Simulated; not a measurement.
# Co2Sn: a trial structure relaxed, part 4 of 4

The task: take a trial cell of Co2Sn to zero force and stress.

DFT PBE, scalar-relativistic, plane waves, PAW. The steps go on from the part before.

## (5) Changing settings: mp_grid.grid [15, 15, 8]

Input file input.yaml:

```yaml
crystal:
  lattice:
    - [4.7135373314, 0.0, 0.0]
    - [-2.3567686657, 4.0820430707, 0.0]
    - [0.0, 0.0, 8.0338199819]
  atoms:
    - { symbol: Co, position: [0.5, 0.0, 0.5], spin: 1.67 }
    - { symbol: Co, position: [0.0, 0.5, 0.5], spin: 1.67 }
    - { symbol: Co, position: [0.5, 0.5, 0.5], spin: 1.67 }
    - { symbol: Co, position: [0.0, 0.0, 0.5], spin: 1.67 }
    - { symbol: Sn, position: [0.0, 0.0, 0.2039727971] }
    - { symbol: Sn, position: [0.0, 0.0, 0.7960272029] }
basis:
  ecutwfc: 420
kpoints:
  mp_grid: { grid: [15, 15, 8] }
hamiltonian:
  xc: pbe
scf:
  occupations: { method: gaussian, width: 0.1 }
output:
  forces: true
  eigenvalues: true
  stress: true
magnetization:
  spin_polarized: true
```

Started as:

```
$ dft run input.yaml --threads 1 --pin off --max-ram 2560MiB --backend cpu --events-out ev --progress --plain --runs-dir out
```

What it wrote:

```text
Warning: RAYON_NUM_THREADS=1 ignored (pool sized by the plan → 1); use --threads N
Engine: dft, aarch64-unknown-linux-gnu
Pseudopotentials: kind: paw
Pseudopotential: Co, paw, valence charge 17, recommended cutoff 420 eV (normal), Co.paw
Pseudopotential: Sn, paw, valence charge 14, recommended cutoff 420 eV (normal), Sn.paw
Functional definition: PBE
  parameter kappa = 0.804
  parameter beta = 0.06672455060314922
  exchange = pbe_x(kappa = kappa, mu = beta*pi^2/3)
  correlation = pbe_c(beta = beta)
Crystal: 6 atoms, lattice volume = 154.578 Å³
Basis set: ecut = 420 eV, 3009 PW (Γ), exchange–correlation on 64×64×108 points (8 copies of the dense FFT grid, shifted against one another)
Bands: 62, of which v1, the nominal top of the filled ones, is band 48 counted from 1 (47 counted from 0)
Symmetry: 24 space group operations
Space group: P6/mmm (ITA 191), of the structure as read, at distance tolerance 5.4e-5 Å
Magnetic group: BNS 191.233 (UNI 1463), of the structure as read, at distance tolerance 5.4e-5 Å
k-points: 135 of 1800
Non-local potential: Co, projectors of the file, l = 0: 3, l = 1: 2, l = 2: 3, l = 3: 1
Non-local potential: Sn, projectors of the file, l = 0: 2, l = 1: 2, l = 2: 2, l = 3: 2
PAW form: soft (Blöchl's): semilocal exchange-correlation on the pseudo side does not see the compensation charge
PAW one-centre angular grid: Co, 590 points (default); XC on 64 Gauss nodes
PAW one-centre angular grid: Sn, 590 points (default); XC on 64 Gauss nodes
Initial density: superposition of atomic densities (chi_scale 0.1, normalization cell)
Starting moments: Σ|m| = 6.68 μB on 4 of 6 sites
Initial wavefunctions: pseudopotential atomic-orbital guess
Functional: x = pbe(κ = 0.804, μ = 0.2195149727645171), c = pbe(β = 0.06672455060314922)
SCF iter   1: F=—  HF=-32546.067048 eV  |F-HF|=—  |Δ(HF+E_count)|=         —  Δρ=3.86e-2 (↑3.43e-2 ↓3.86e-2)  dr2=2.09e1  dr2_m=1.21e0  M=4.933 μB ∫|m|=5.716 μB  β_m=0.30  ethr=3.10e-3  ⟨swp⟩=6.6  Hψ=67086  notcnv=0  defer=143
Mixer restart at iter 1: flushing history
preconditioner: auto → none  [metal: Δε(μ)=0.000 eV  Ē_g=11.562 eV  σ=0.100 eV  W_gap=0.00  n_scr=36 (ndim 8)  ℏωp=23.9 eV  f_vac=0.208  D(μ)=11.46/eV (n_scr^D=134)  sad-step TF]
SCF iter   2: F=—  HF=-32547.854587 eV  |F-HF|=—  |Δ(HF+E_count)|=    1.79e0  Δρ=3.55e-2 (↑2.24e-2 ↓3.55e-2)  dr2=1.91e1  dr2_m=6.65e-1  M=4.730 μB ∫|m|=5.605 μB  β_m=0.30  ethr=3.10e-3  ⟨swp⟩=2.0  Hψ=21377  notcnv=0  defer=1476
SCF iter   3: F=—  HF=-32552.363504 eV  |F-HF|=—  |Δ(HF+E_count)|=    4.51e0  Δρ=9.66e-2 (↑5.36e-2 ↓9.66e-2)  dr2=4.30e1  dr2_m=1.41e0  M=6.683 μB ∫|m|=7.130 μB  β_m=0.38  ethr=3.10e-3  ⟨swp⟩=4.7  Hψ=40976  notcnv=0  defer=1511  recentre
SCF iter   4: F=—  HF=-32548.428240 eV  |F-HF|=—  |Δ(HF+E_count)|=    3.94e0  Δρ=1.50e-2 (↑1.50e-2 ↓1.38e-2)  dr2=1.62e-1  dr2_m=2.47e-1  M=5.452 μB ∫|m|=6.291 μB  β_m=0.44  ethr=3.10e-3  ⟨swp⟩=3.3  Hψ=36239  notcnv=0  defer=1322
SCF iter   5: F=—  HF=-32548.469112 eV  |F-HF|=—  |Δ(HF+E_count)|=   4.09e-2  Δρ=2.00e-2 (↑1.01e-2 ↓2.00e-2)  dr2=6.73e-1  dr2_m=1.84e-1  M=5.752 μB ∫|m|=6.559 μB  β_m=0.44  ethr=1.68e-4  ⟨swp⟩=2.8  Hψ=34298  notcnv=0  defer=1474
SCF iter   6: F=—  HF=-32548.425057 eV  |F-HF|=—  |Δ(HF+E_count)|=   4.41e-2  Δρ=1.43e-2 (↑1.14e-2 ↓1.43e-2)  dr2=7.19e-1  dr2_m=2.03e-2  M=5.666 μB ∫|m|=6.478 μB  β_m=0.37  ethr=1.68e-4  ⟨swp⟩=2.6  Hψ=32598  notcnv=0  defer=1474
SCF iter   7: F=—  HF=-32548.435409 eV  |F-HF|=—  |Δ(HF+E_count)|=   1.04e-2  Δρ=5.78e-3 (↑5.41e-3 ↓5.78e-3)  dr2=1.21e-1  dr2_m=7.79e-3  M=5.739 μB ∫|m|=6.578 μB  β_m=0.42  ethr=1.68e-4  ⟨swp⟩=2.1  Hψ=25435  notcnv=0  defer=1452
SCF iter   8: F=—  HF=-32548.451600 eV  |F-HF|=—  |Δ(HF+E_count)|=   1.62e-2  Δρ=1.86e-3 (↑1.77e-3 ↓1.86e-3)  dr2=1.71e-2  dr2_m=8.55e-4  M=5.737 μB ∫|m|=6.599 μB  β_m=0.49  ethr=1.26e-4  ⟨swp⟩=2.0  Hψ=21055  notcnv=0  defer=1452
SCF iter   9: F=—  HF=-32548.455947 eV  |F-HF|=—  |Δ(HF+E_count)|=   4.35e-3  Δρ=6.88e-4 (↑6.88e-4 ↓6.48e-4)  dr2=2.19e-3  dr2_m=1.11e-4  M=5.754 μB ∫|m|=6.625 μB  β_m=0.61  ethr=1.78e-5  ⟨swp⟩=2.0  Hψ=18735  notcnv=0  defer=1452
SCF iter  10: F=—  HF=-32548.456627 eV  |F-HF|=—  |Δ(HF+E_count)|=   6.80e-4  Δρ=1.83e-4 (↑1.10e-4 ↓1.83e-4)  dr2=9.74e-5  dr2_m=1.10e-5  M=5.755 μB ∫|m|=6.627 μB  β_m=0.60  ethr=2.28e-6  ⟨swp⟩=2.0  Hψ=21505  notcnv=0  defer=1452
SCF iter  11: F=—  HF=-32548.456637 eV  |F-HF|=—  |Δ(HF+E_count)|=   9.89e-6  Δρ=5.16e-5 (↑3.53e-5 ↓5.16e-5)  dr2=7.33e-6  dr2_m=1.16e-6  M=5.758 μB ∫|m|=6.630 μB  β_m=0.69  ethr=1.01e-7  ⟨swp⟩=2.0  Hψ=22331  notcnv=0  defer=1452
SCF iter  12: F=—  HF=-32548.456640 eV  |F-HF|=—  |Δ(HF+E_count)|=   2.35e-6  Δρ=3.62e-5 (↑2.36e-5 ↓3.62e-5)  dr2=7.48e-6  dr2_m=2.94e-7  M=5.758 μB ∫|m|=6.630 μB  β_m=0.58  ethr=7.63e-9  ⟨swp⟩=2.0  Hψ=22543  notcnv=0  defer=1452
SCF iter  13: F=—  HF=-32548.456639 eV  |F-HF|=—  |Δ(HF+E_count)|=   5.61e-7  Δρ=1.99e-5 (↑9.06e-6 ↓1.99e-5)  dr2=9.30e-7  dr2_m=8.66e-8  M=5.759 μB ∫|m|=6.630 μB  β_m=0.55  ethr=7.63e-9  ⟨swp⟩=1.8  Hψ=18544  notcnv=0  defer=1452
SCF iter  14: F=—  HF=-32548.456639 eV  |F-HF|=—  |Δ(HF+E_count)|=   1.61e-7  Δρ=6.36e-6 (↑3.00e-6 ↓6.36e-6)  dr2=5.96e-8  dr2_m=2.11e-8  M=5.759 μB ∫|m|=6.630 μB  β_m=0.61  ethr=9.69e-10  ⟨swp⟩=2.0  Hψ=20686  notcnv=0  defer=1452
SCF iter  15: F=—  HF=-32548.456639 eV  |F-HF|=—  |Δ(HF+E_count)|=   5.04e-8  Δρ=4.99e-6 (↑2.55e-6 ↓4.99e-6)  dr2=5.77e-8  dr2_m=8.58e-9  M=5.759 μB ∫|m|=6.630 μB  β_m=0.56  ethr=6.21e-11  ⟨swp⟩=2.0  Hψ=24267  notcnv=0  defer=1452
SCF iter  16: F=-32548.456639 eV  HF=-32548.456639 eV  |F-HF|=7.56e-8  |Δ(HF+E_count)|=   2.57e-8  Δρ=5.10e-6 (↑1.98e-6 ↓5.10e-6)  dr2=8.22e-8  dr2_m=3.84e-9  M=5.759 μB ∫|m|=6.630 μB  ethr=6.01e-11  ⟨swp⟩=9.9  Hψ=73851  notcnv=0
SCF 1 converged in 16 iterations: F = -32548.456639 eV  dr2 = 8.22e-8
SCF converged after 16 iterations
Magnetization: 5.7590 μB (50.8795 up, 45.1205 down)
Absolute magnetization: 6.6344 μB (∫|ρ↑−ρ↓|, with the PAW one-centre terms)
Spin contamination: 0.2723 ħ² per cell (⟨S²⟩ above its minimum at these occupations)
Per-site moments (μB) at R_I (Å): [(1.6660293201518046, 0.9721670746037853), (1.666029320151805, 0.9721670746037853), (1.6660293201518055, 0.9721670746037853), (1.084380586602294, 0.9721670746037853), (-0.025076455718872636, 0.9810195688606442), (-0.025076455718872896, 0.981019568860644)]
Free energy (F): -32548.456639 eV
Harris-Foulkes:  -32548.456639 eV  (|F-HF|=7.56e-8)
Internal energy: -32548.423530 eV  (E = F + TS)
E sigma→0 (E₀):  -32548.440085 eV
Entropy (-TS):   -0.033109 eV (-5.518 meV/atom)
Fermi energy:    7.634143 eV
--- Per-component energies (eV) ---
  E_band       = -1970.085594
  E_kinetic    = 2184.125047
  E_local      = -29022.386572  (includes V_loc(G=0)·N_el)
  E_nonlocal   = 1759.548322
  E_hartree    = 13393.642249
  E_xc         = -1396.038715
  E_vxc        = -1005.229892  (∫ρ·V_xc dr)
  E_paw        = -14337.307283  (= ΣΔE_a)
  E_vpaw       = -2673.408216  (= ΣTr[D̂ρ^β])
  E_aug_tail   = 0.000297  (compensation charges beyond the density's cutoff)
  E_ewald      = -5130.006875
  E_smearing   = -0.033109  (= −TS)
  E_closure    = 0.000000  (closes the sum)
  Σ components = -32548.456639   (vs F -32548.456639, Δ=0.00e0)
--- Forces (eV/Å), atoms counted from 1 ---
  atom   1  Co    -0.00000000    -0.00000000     0.00000000
  atom   2  Co     0.00000000    -0.00000000     0.00000000
  atom   3  Co     0.00000000     0.00000000     0.00000000
  atom   4  Co    -0.00000000    -0.00000000     0.00000000
  atom   5  Sn     0.00000000     0.00000000     0.01193208
  atom   6  Sn    -0.00000000    -0.00000000    -0.01193208
  max |Σ_I F_I| component: 1.16e-18 eV/Å
--- Stress (GPa, compression-positive) ---
       -0.026826       0.000000       0.000000
        0.000000      -0.026826      -0.000000
        0.000000      -0.000000       0.064171
  P = ⅓ Tr σ = 0.0035 GPa (0.035 kbar)
--- Band table (eV; the first three rows and the last of 270) ---
  k-point 0 ↑: bands = ["-88.3149", "-88.2582", "-88.2582", "-87.9620", "-51.7919", "-51.7675", "-51.7675", "-51.5350", "-51.4829", "-51.4336", "-51.4336", "-51.4249", "-51.4249", "-51.3566", "-51.1460", "-51.1460", "-13.9862", "-13.9818", "-13.9818", "-13.9786", "-13.9786", "-13.9107", "-13.9107", "-13.8839", "-13.8839", "-13.8730", "-0.9592", "0.8718", "1.8281", "3.0035", "3.0843", "3.0843", "3.7085", "3.7085", "4.0673", "4.3713", "5.3039", "5.3039", "5.8943", "5.9523", "6.1257", "6.1257", "6.4546", "6.4546", "6.4948", "6.4948", "7.5389", "7.6853", "7.6853", "7.7889", "7.7889", "8.6569", "9.8752", "10.4143", "10.4143", "10.6914", "11.2330", "11.2330", "11.7707", "12.2153", "13.7538", "13.7538"]
  k-point 1 ↑: bands = ["-88.3149", "-88.2582", "-88.2582", "-87.9620", "-51.7919", "-51.7675", "-51.7675", "-51.5350", "-51.4829", "-51.4336", "-51.4336", "-51.4249", "-51.4249", "-51.3566", "-51.1460", "-51.1460", "-13.9834", "-13.9818", "-13.9818", "-13.9787", "-13.9787", "-13.9110", "-13.9110", "-13.8836", "-13.8836", "-13.8759", "-0.9276", "0.6980", "1.9839", "3.0125", "3.0843", "3.0843", "3.7069", "3.7069", "4.0673", "4.4496", "5.3039", "5.3039", "5.8947", "5.9523", "6.1254", "6.1254", "6.4547", "6.4547", "6.4947", "6.4947", "7.5389", "7.6853", "7.6853", "7.8248", "7.8248", "8.2665", "9.8763", "10.1863", "10.1863", "10.8885", "11.4740", "11.4740", "11.8147", "12.4045", "13.7596", "13.7596"]
  k-point 2 ↑: bands = ["-88.3150", "-88.2582", "-88.2582", "-87.9620", "-51.7919", "-51.7675", "-51.7675", "-51.5350", "-51.4829", "-51.4336", "-51.4336", "-51.4249", "-51.4249", "-51.3566", "-51.1460", "-51.1460", "-13.9817", "-13.9817", "-13.9787", "-13.9787", "-13.9760", "-13.9119", "-13.9119", "-13.8833", "-13.8827", "-13.8827", "-0.8364", "0.3734", "2.2382", "3.0380", "3.0843", "3.0843", "3.7032", "3.7032", "4.0673", "4.7004", "5.3039", "5.3039", "5.8957", "5.9523", "6.1248", "6.1248", "6.4550", "6.4550", "6.4943", "6.4943", "7.4928", "7.5389", "7.6853", "7.6853", "7.9217", "7.9217", "9.8132", "9.8132", "9.8787", "11.0013", "11.8757", "11.8757", "12.0632", "12.9048", "13.7767", "13.7767"]
  k-point 134 ↓: bands = ["-86.6408", "-86.2761", "-86.2761", "-86.2469", "-50.0587", "-49.9540", "-49.9540", "-49.7866", "-49.7866", "-49.7304", "-49.6053", "-49.6053", "-49.5879", "-49.3799", "-49.3799", "-49.3562", "-13.9912", "-13.9912", "-13.9884", "-13.9884", "-13.9745", "-13.9292", "-13.9292", "-13.9073", "-13.8978", "-13.8978", "0.4340", "0.4845", "3.8600", "3.8600", "4.8198", "5.0962", "5.0962", "5.4374", "5.6647", "5.6647", "5.7354", "5.8757", "5.8757", "6.3511", "6.3511", "6.6478", "6.6478", "6.7881", "7.5266", "7.7127", "7.7127", "8.2135", "8.2135", "8.3198", "8.3250", "8.3250", "8.4952", "8.5428", "10.2153", "10.2153", "12.5487", "12.5488", "14.7223", "14.7223", "14.9709", "14.9709"]
```

Run time: 5.1 min. Hardware: 1 thread of Arm Neoverse V1, shared host; peak memory 1.7 GiB.

```
    run     ending  energy change  pressure (GPa)  gap (eV)  abs. moment (μB)  force (eV/Å)  cycles     time
 step 4  converged              0             0.0      0.00              6.63          0.00       -   13 min
variant  converged  +1.4 meV/atom             0.0      0.00              6.63          0.01      16  5.1 min
```

Changing the k-point mesh moves the energy by +1.4 meV/atom. The energy is not variational in the mesh, so the sign tells nothing.

## (6) Results

What follows sums up all 4 parts. Changes of volume or cell count from the first structure of part 1.

| quantity | value |
| --- | --- |
| symmetry at the end (tolerance 0.05 Å) | space group P6/mmm (No. 191) |
| conventional cell | a = 4.714 Å, b = 4.714 Å, c = 8.034 Å, α = 90.00°, β = 90.00°, γ = 120.00° |
| volume | 25.76 Å³/atom |
| energy over the elements, grey Sn | +0.76 eV/atom |
| gap on the mesh | none (metal) |
| total moment | 5.77 μB/cell |

**Reading.** The space group P6/mmm (No. 191) is kept, and the volume per atom grows by 39.8 % from the first guess. With a positive formation energy it can't be a ground state. No finished test with a distortion of lower symmetry is shown, so the end may be a saddle point. Other magnetic orders were not searched.
